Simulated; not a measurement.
# The first electron to leave Au⁴⁺

Aim: remove one electron from each of the outer sub-shells of Au⁴⁺ ([Xe] 4f14 5d7) in turn, let the ion relax, and find the cheapest removal. The parent's configuration is the lowest that an earlier search found at this level.

Program: a radial shooting solver on a logarithmic mesh, Libxc functionals. Level of theory: scalar-relativistic Kohn-Sham, BLYP, spin-polarised, spherical densities, finite nucleus; open shells are filled with parallel spins first. These are calculated values, not measurements, unless marked.

3 further runs of the same task are left out: 3 set aside as unsound or not needed.

## (1) Starting point

```
element            : gold (Z = 79)
charge             : +4
electrons          : 75
configuration      : [Xe] 4f14 5d7
nuclear rms radius : 5.4371 fm
```

The outer shells:

Au⁴⁺
```
[Xe] core
4f [↑↓][↑↓][↑↓][↑↓][↑↓][↑↓][↑↓]
5d [↑↓][↑↓][↑ ][↑ ][↑ ]
```

In the logs a row gives level, spin channel, occupation and eigenvalue; Etot, Ekin, Encl (electron-nucleus), Eh (Hartree) and Exc are energies, all in hartree; err is the last residual, it the number of iterations.

## (2) The parent, Au⁴⁺

The parent was computed earlier with the same settings: E = -19004.578584 hartree. Its outer levels (eV):

```csv
level,occupation,energy (eV)
5s up,1,-161.09
5s down,1,-159.38
4f up,7,-133.95
4f down,7,-133.56
5p up,3,-111.94
5p down,3,-109.88
5d up,5,-55.811
5d down,2,-53.586
```

## (3) Remove 5d: [Xe] 4f14 5d6

Settings of this run:

```text
Z 79
configuration [Xe] 4f14 5d6
relativity scalar-relativistic
functional b88,lyp
spin polarised
nucleus finite rms 5.4371 fm
c 137.035999084
```

Standard output:

```text
1s      1   1.0000       -2970.07598704
2s      1   1.0000        -526.23139946
2p      1   3.0000        -455.45460822
3s      1   1.0000        -126.17343799
3p      1   3.0000        -105.63474891
3d      1   5.0000         -83.65201964
4s      1   1.0000         -29.39838167
4p      1   3.0000         -22.65950383
4d      1   5.0000         -14.55882196
4f      1   7.0000          -5.56421467
5s      1   1.0000          -6.55083624
5p      1   3.0000          -4.73194433
5d      1   5.0000          -2.62466762
1s      2   1.0000       -2970.07607230
2s      2   1.0000        -526.21766422
2p      2   3.0000        -455.44337527
3s      2   1.0000        -126.16815894
3p      2   3.0000        -105.62886278
3d      2   5.0000         -83.64203018
4s      2   1.0000         -29.38469532
4p      2   3.0000         -22.64665397
4d      2   5.0000         -14.54391145
4f      2   7.0000          -5.54330251
5s      2   1.0000          -6.46096761
5p      2   3.0000          -4.62401473
5d      2   1.0000          -2.50867474
Etot -19002.342738415766
Ekin 21250.70092442944
Encl -47082.247880019175
Eh 7190.142140152846
Exc -360.9379229788746
err 5.891273859028658e-09
it 16
```

E − E(parent) = 60.840 eV.

## (4) Remove 5p: [Kr] 4d10 4f14 5s2 5p5 5d7

Settings of this run:

```text
Z 79
configuration [Kr] 4d10 4f14 5s2 5p5 5d7
relativity scalar-relativistic
functional b88,lyp
spin polarised
nucleus finite rms 5.4371 fm
c 137.035999084
```

Standard output:

```text
1s      1   1.0000       -2970.22308961
2s      1   1.0000        -526.34787238
2p      1   3.0000        -455.57407853
3s      1   1.0000        -126.28538592
3p      1   3.0000        -105.74709032
3d      1   5.0000         -83.76279646
4s      1   1.0000         -29.50976700
4p      1   3.0000         -22.77087994
4d      1   5.0000         -14.66940620
4f      1   7.0000          -5.67257418
5s      1   1.0000          -6.63527277
5p      1   3.0000          -4.80287052
5d      1   5.0000          -2.67070899
1s      2   1.0000       -2970.21788562
2s      2   1.0000        -526.33440230
2p      2   3.0000        -455.56100388
3s      2   1.0000        -126.27797734
3p      2   3.0000        -105.73873259
3d      2   5.0000         -83.75127067
4s      2   1.0000         -29.49277371
4p      2   3.0000         -22.75427734
4d      2   5.0000         -14.65004917
4f      2   7.0000          -5.64565613
5s      2   1.0000          -6.53010694
5p      2   2.0000          -4.68491448
5d      2   2.0000          -2.55544653
Etot -19000.223117895806
Ekin 21248.27829438184
Encl -47070.35467631303
Eh 7182.609376400411
Exc -360.7561123650253
err 1.4194583507136149e-08
it 15
```

E − E(parent) = 118.52 eV.

## (5) Remove 4f: [Xe] 4f13 5d7

Settings of this run:

```text
Z 79
configuration [Xe] 4f13 5d7
relativity scalar-relativistic
functional b88,lyp
spin polarised
nucleus finite rms 5.4371 fm
c 137.035999084
```

Standard output:

```text
1s      1   1.0000       -2970.57239182
2s      1   1.0000        -526.76952726
2p      1   3.0000        -455.98676470
3s      1   1.0000        -126.79905941
3p      1   3.0000        -106.25916306
3d      1   5.0000         -84.26679901
4s      1   1.0000         -29.94581293
4p      1   3.0000         -23.18470985
4d      1   5.0000         -15.06305326
4f      1   7.0000          -6.05026857
5s      1   1.0000          -6.73822014
5p      1   3.0000          -4.87218150
5d      1   5.0000          -2.70176724
1s      2   1.0000       -2970.57243196
2s      2   1.0000        -526.75742726
2p      2   3.0000        -455.97687572
3s      2   1.0000        -126.76625681
3p      2   3.0000        -106.22539230
3d      2   5.0000         -84.23651508
4s      2   1.0000         -29.88633332
4p      2   3.0000         -23.12797276
4d      2   5.0000         -15.00616964
4f      2   6.0000          -5.98906189
5s      2   1.0000          -6.65459684
5p      2   3.0000          -4.78034679
5d      2   2.0000          -2.60949352
Etot -18999.134563595006
Ekin 21247.994525131926
Encl -47043.6978974845
Eh 7156.651777086209
Exc -360.0829683286436
err 7.986320561462405e-09
it 15
```

E − E(parent) = 148.14 eV.

## (6) Remove 5s: [Kr] 4d10 4f14 5s1 5p6 5d7

Settings of this run:

```text
Z 79
configuration [Kr] 4d10 4f14 5s1 5p6 5d7
relativity scalar-relativistic
functional b88,lyp
spin polarised
nucleus finite rms 5.4371 fm
c 137.035999084
```

Standard output:

```text
1s      1   1.0000       -2970.28931373
2s      1   1.0000        -526.41079261
2p      1   3.0000        -455.63535659
3s      1   1.0000        -126.34805041
3p      1   3.0000        -105.80941846
3d      1   5.0000         -83.82530698
4s      1   1.0000         -29.57312618
4p      1   3.0000         -22.83410027
4d      1   5.0000         -14.73217909
4f      1   7.0000          -5.73305671
5s      1   1.0000          -6.67201164
5p      1   3.0000          -4.83040383
5d      1   5.0000          -2.68503175
1s      2   1.0000       -2970.28176949
2s      2   1.0000        -526.39518301
2p      2   3.0000        -455.62176760
3s      2   1.0000        -126.33902510
3p      2   3.0000        -105.79983855
3d      2   5.0000         -83.81255440
4s      2   1.0000         -29.55377087
4p      2   3.0000         -22.81453411
4d      2   5.0000         -14.70872652
4f      2   7.0000          -5.70121379
5s      2   0.0000          -6.56125409
5p      2   3.0000          -4.71173992
5d      2   2.0000          -2.57431665
Etot -18998.376150116957
Ekin 21245.45411451311
Encl -47061.787401803434
Eh 7178.622317569409
Exc -360.66518039604216
err 1.235094439602944e-08
it 15
```

E − E(parent) = 168.78 eV.

## (7) Ion rearranged (move 5d to 6s after a removal): [Xe] 4f14 5d5 6s1

Settings of this run:

```text
Z 79
configuration [Xe] 4f14 5d5 6s1
relativity scalar-relativistic
functional b88,lyp
spin polarised
nucleus finite rms 5.4371 fm
c 137.035999084
```

Standard output:

```text
1s      1   1.0000       -2970.25164878
2s      1   1.0000        -526.41742815
2p      1   3.0000        -455.64020122
3s      1   1.0000        -126.35281651
3p      1   3.0000        -105.81420047
3d      1   5.0000         -83.83333428
4s      1   1.0000         -29.57572541
4p      1   3.0000         -22.83660492
4d      1   5.0000         -14.73636101
4f      1   7.0000          -5.74131646
5s      1   1.0000          -6.72160593
5p      1   3.0000          -4.89255707
5d      1   5.0000          -2.75974337
6s      1   1.0000          -2.19198509
1s      2   1.0000       -2970.25022748
2s      2   1.0000        -526.39866745
2p      2   3.0000        -455.62469983
3s      2   1.0000        -126.34495968
3p      2   3.0000        -105.80554252
3d      2   5.0000         -83.81938562
4s      2   1.0000         -29.55625709
4p      2   3.0000         -22.81802139
4d      2   5.0000         -14.71471180
4f      2   7.0000          -5.71150203
5s      2   1.0000          -6.60033372
5p      2   3.0000          -4.74829940
5d      2   0.0000          -2.60244431
6s      2   0.0000          -2.09356763
Etot -19001.93987603211
Ekin 21250.64638267333
Encl -47069.39724274298
Eh 7177.576060821282
Exc -360.7650767837383
err 1.502902617394686e-08
it 15
```

E − E(parent) = 71.803 eV.

## (8) Ion rearranged (move 5d to 6p after a removal): [Xe] 4f14 5d5 6p1

Settings of this run:

```text
Z 79
configuration [Xe] 4f14 5d5 6p1
relativity scalar-relativistic
functional b88,lyp
spin polarised
nucleus finite rms 5.4371 fm
c 137.035999084
```

Standard output:

```text
1s      1   1.0000       -2970.30668118
2s      1   1.0000        -526.47199174
2p      1   3.0000        -455.69472164
3s      1   1.0000        -126.40780655
3p      1   3.0000        -105.86920439
3d      1   5.0000         -83.88835509
4s      1   1.0000         -29.63077817
4p      1   3.0000         -22.89152946
4d      1   5.0000         -14.79111750
4f      1   7.0000          -5.79591364
5s      1   1.0000          -6.77492128
5p      1   3.0000          -4.94412529
5d      1   5.0000          -2.80497603
6p      1   1.0000          -1.74151465
1s      2   1.0000       -2970.30569622
2s      2   1.0000        -526.45344582
2p      2   3.0000        -455.67912951
3s      2   1.0000        -126.40018528
3p      2   3.0000        -105.86068933
3d      2   5.0000         -83.87448913
4s      2   1.0000         -29.61155660
4p      2   3.0000         -22.87329209
4d      2   5.0000         -14.76990666
4f      2   7.0000          -5.76648748
5s      2   1.0000          -6.65307942
5p      2   3.0000          -4.80031695
5d      2   0.0000          -2.65160500
6p      2   0.0000          -1.66713874
Etot -19001.458897291814
Ekin 21249.96714204485
Encl -47064.326113734984
Eh 7173.577395275711
Exc -360.67732087739046
err 3.1101109877603628e-09
it 16
```

E − E(parent) = 84.891 eV.

## (9) Summary of results

```csv
case,final configuration,Δ-SCF (eV),−ε of the level emptied (eV)
remove 5d,[Xe] 4f14 5d6,60.840,53.586
ion rearranged (move 5d to 6s after a removal),[Xe] 4f14 5d5 6s1,71.803,-
ion rearranged (move 5d to 6p after a removal),[Xe] 4f14 5d5 6p1,84.891,-
remove 5p,[Kr] 4d10 4f14 5s2 5p5 5d7,118.52,109.88
remove 4f,[Xe] 4f13 5d7,148.14,133.56
remove 5s,[Kr] 4d10 4f14 5s1 5p6 5d7,168.78,159.38
```

In words: Removal from 5d costs least (60.840 eV), ahead of 5p (118.52 eV). 5d is also the highest occupied level of the parent. NIST lists 60 eV (theoretical), between the same two configurations. Open shells are spherical and high-spin; term and fine-structure splittings are not resolved. Spin-orbit splitting is averaged out at the scalar-relativistic level.

Time and hardware: 7 timed runs behind this took 0.2 to 0.22 s of wall time each (median 0.2 s), on one thread (processor not recorded).
